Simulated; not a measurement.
# C2H2ClFSi: single point from an input written key by key

The task is a single point from an input written key by key, for C2H2ClFSi. SMILES: FC1=C(Cl)[SiH2]1.

Program: the Python package of the program. Level of theory: r2SCAN/cc-pVDZ. These are calculated values, not measurements.

### Step 1. The system

Bond lengths: F1–C2 1.405 Å, C2–C3 1.354 Å, C3–Cl4 1.644 Å, C2–Si5 1.776 Å, C3–Si5 1.799 Å, Si5–H6 1.512 Å, Si5–H7 1.483 Å. Angles: F1–C2–C3 123.3°, F1–C2–Si5 133.3°, C3–C2–Si5 68.7°, C2–C3–Cl4 122.9°, C2–C3–Si5 66.8°, Cl4–C3–Si5 138.0°, C2–Si5–C3 44.5°, C2–Si5–H6 118.3°, C2–Si5–H7 119.8°, C3–Si5–H6 112.1°, C3–Si5–H7 114.6°, H6–Si5–H7 121.2°.

No structure file is read: the coordinates are typed or built in the script.

### Step 2. The script

deck_c2h2clfsi.py

```python
"""Run C2H2ClFSi from an input written out key by key."""

import dft as az

DECK = """
crystal:
  periodic: [false, false, false]
  atoms:
    - { symbol: F, position_ang: [1.1902, -1.4442, 1.088] }
    - { symbol: C, position_ang: [0.2324, -0.4324, 0.9029] }
    - { symbol: C, position_ang: [-0.7937, -0.5316, 0.0249] }
    - { symbol: Cl, position_ang: [-1.0961, -1.8945, -0.8437] }
    - { symbol: Si, position_ang: [0.1511, 0.9886, -0.1598] }
    - { symbol: H, position_ang: [-0.6181, 2.1983, 0.3197] }
    - { symbol: H, position_ang: [0.9955, 1.0477, -1.3777] }
basis:
  gaussian: { orbitals: cc-pVDZ }
hamiltonian:
  xc: r2scan
"""

session = az.Session.from_yaml(DECK)
report = session.plan(threads=1).execute().report

print(f"E = {report['free_energy_ev']:.6f} eV = {report['free_energy_ev'] / 27.211386246:.7f} Ha")
print("converged:", report["converged"], " doubts:", report["published_state_doubts"] or "none")
symbols = ["F", "C", "C", "Cl", "Si", "H", "H"]
field = report["mean_field"]
print("<S^2> =", round(abs(field["state"]["spin_squared"]), 4), " all-electron relativity setting:", field["relativity"])
print("passes:", field["passes"])
if "symmetry" in field:
    print("occupied orbitals by irrep:", field["symmetry"]["occupied"])
```

### Step 3. Launch

Launch:

```console
$ python deck_c2h2clfsi.py
```

Standard output:

```text
E = -25216.476599 eV = -926.6884227 Ha
converged: True  doubts: none
<S^2> = 0.0  all-electron relativity setting: none
passes: {'evaluations': 15, 'products': 13}
occupied orbitals by irrep: [{'A': 27}, {'A': 27}]
```

Run time: 5.3 s. Hardware: 1 thread of Arm Neoverse V1, shared host; peak memory 0.19 GiB.

Lines on the test bed's own set-up are left out of the output.

### Step 4. Size and end state of the run

The report of the run holds:

```
             item         value
SCF cycles in all            16
         orbitals            88
total energy (eV)  -25216.47660
```

### Step 5. The command-line twin

Run from a file, the same calculation prints its log.

input.yaml

```yaml
crystal:
  periodic: [false, false, false]
  atoms:
    - { symbol: F, position_ang: [1.1902, -1.4442, 1.088] }
    - { symbol: C, position_ang: [0.2324, -0.4324, 0.9029] }
    - { symbol: C, position_ang: [-0.7937, -0.5316, 0.0249] }
    - { symbol: Cl, position_ang: [-1.0961, -1.8945, -0.8437] }
    - { symbol: Si, position_ang: [0.1511, 0.9886, -0.1598] }
    - { symbol: H, position_ang: [-0.6181, 2.1983, 0.3197] }
    - { symbol: H, position_ang: [0.9955, 1.0477, -1.3777] }
basis:
  gaussian: { orbitals: cc-pVDZ }
hamiltonian:
  xc: r2scan
```

Launch:

```console
$ dft run input.yaml --threads 1 --pin off --max-ram 4096MiB --backend cpu --events-out ev --progress --plain --runs-dir out
```

Standard output:

```text
Warning: RAYON_NUM_THREADS=1 ignored (pool sized by the plan → 1); use --threads N
Engine: dft, aarch64-unknown-linux-gnu
Functional definition: r2SCAN
  parameter k0 = 0.174
  parameter k1 = 0.065
  parameter a1 = 4.9479
  exchange = r2scan_x(k0 = k0, k1 = k1, a1 = a1)
  correlation = r2scan_c
1114 factors; their error is unknown
mean field evaluation 1: about -25211.6624 eV, gradient 4.4e1 eV
mean field evaluation 2: about -25202.3456 eV, gradient 7.1e1 eV
mean field evaluation 4: about -25216.4691 eV, gradient 5.5e0 eV
mean field evaluation 8: about -25216.5260 eV, gradient 4.8e-2 eV
mean field evaluation 16: about -25216.4766 eV, gradient 4.4e-5 eV
mean field -25216.47659078 eV, -926.6884223695 hartree, gradient 4.4e-5 eV, S^2 0.000000; 0 other end points of the search recorded, 0 dependent functions left out
reference -25216.47659868 eV, -926.6884226597 hartree; 27, 27 occupied and 61, 61 virtual orbitals, 1114 factors
Total energy: -25216.47659868 eV, -926.6884226597 hartree
```

Run time: 5.2 s. Hardware: 1 thread of Arm Neoverse V1, shared host; peak memory 0.14 GiB.

Script and command line differ by 0.000 meV in the energy.

### Step 6. Summary of results

| quantity | value |
| --- | --- |
| total energy | -25216.4766 eV |

**Reading.** The run converged in 16 cycles with 88 orbitals. The geometry is a force-field or estimated start, not a minimum of this method, and the basis set is short of its limit.
